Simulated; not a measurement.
# BiSbPd2: energies, forces and stress near the listed structure

Program: an electronic-structure code. Level of theory: DFT PBE, scalar-relativistic, plane waves, PAW. These are calculated values, not measurements.

**1. The system as given**

The structure is hexagonal, space group P-6m2 (No. 187). The conventional cell has a = 4.190 Å, b = 4.190 Å, c = 5.693 Å, α = 90.00°, β = 90.00°, γ = 120.00°. Sb (site symmetry -6m2) has 6 Pd at 2.79 Å as nearest neighbours. Bi (site symmetry -6m2) has 6 Pd at 2.83 Å as nearest neighbours. Around Pd (site symmetry 3m) lie 2 Pd at 2.77 to 2.92 Å and 3 Sb at 2.79 Å and 3 Bi at 2.83 Å.

As a file:

```xyz
4
Lattice="4.1901 0.0000 0.0000 -2.0950 3.6287 0.0000 0.0000 0.0000 5.6925" Properties=species:S:1:pos:R:3 pbc="T T T"
Sb    2.0950    1.2096    5.6925
Bi    4.1901    0.0000    2.8463
Pd    0.0000    2.4192    4.3064
Pd    0.0000    2.4191    1.3861
```

The structure comes from the Materials Project (structure only).

**2. Strain and moves within a subgroup**

The change: strain xx, yy, zz, yz, xz, xy = +1.8, +2.9, +1.4, -1.2, +2.0, +0.9 %; atoms moved by 0.03 Å root mean square, at most 0.04 Å.

Input file input.yaml:

```yaml
crystal:
  lattice:
    - [4.2652563604, 0.038590694, 0.0838017243]
    - [-2.0992076588, 3.7131346073, -0.0838125909]
    - [0.113850053, -0.0657484056, 5.7729946375]
  atoms:
    - { symbol: Sb, position: [0.664724459, 0.335275541, 0.0005263527] }
    - { symbol: Bi, position: [-0.0044046933, 0.0044046933, 0.4975215104] }
    - { symbol: Pd, position: [0.3369179005, 0.6630820995, 0.7614767495] }
    - { symbol: Pd, position: [0.3360956638, 0.6639043362, 0.2404753874] }
basis:
  ecutwfc: 420
kpoints:
  mp_grid: { grid: [10, 10, 6] }
hamiltonian:
  xc: pbe
scf:
  occupations: { method: gaussian, width: 0.1 }
output:
  forces: true
  stress: true
  eigenvalues: true
```

The run is started by

```bash
> dft run input.yaml --threads 1 --pin off --max-ram 1331MiB --backend cpu --events-out ev --progress --plain --runs-dir out
```

What time and memory should one allow on 1 thread of an x86-64 CPU, shared host?

About 2.6 min, with a peak of 0.96 GiB.
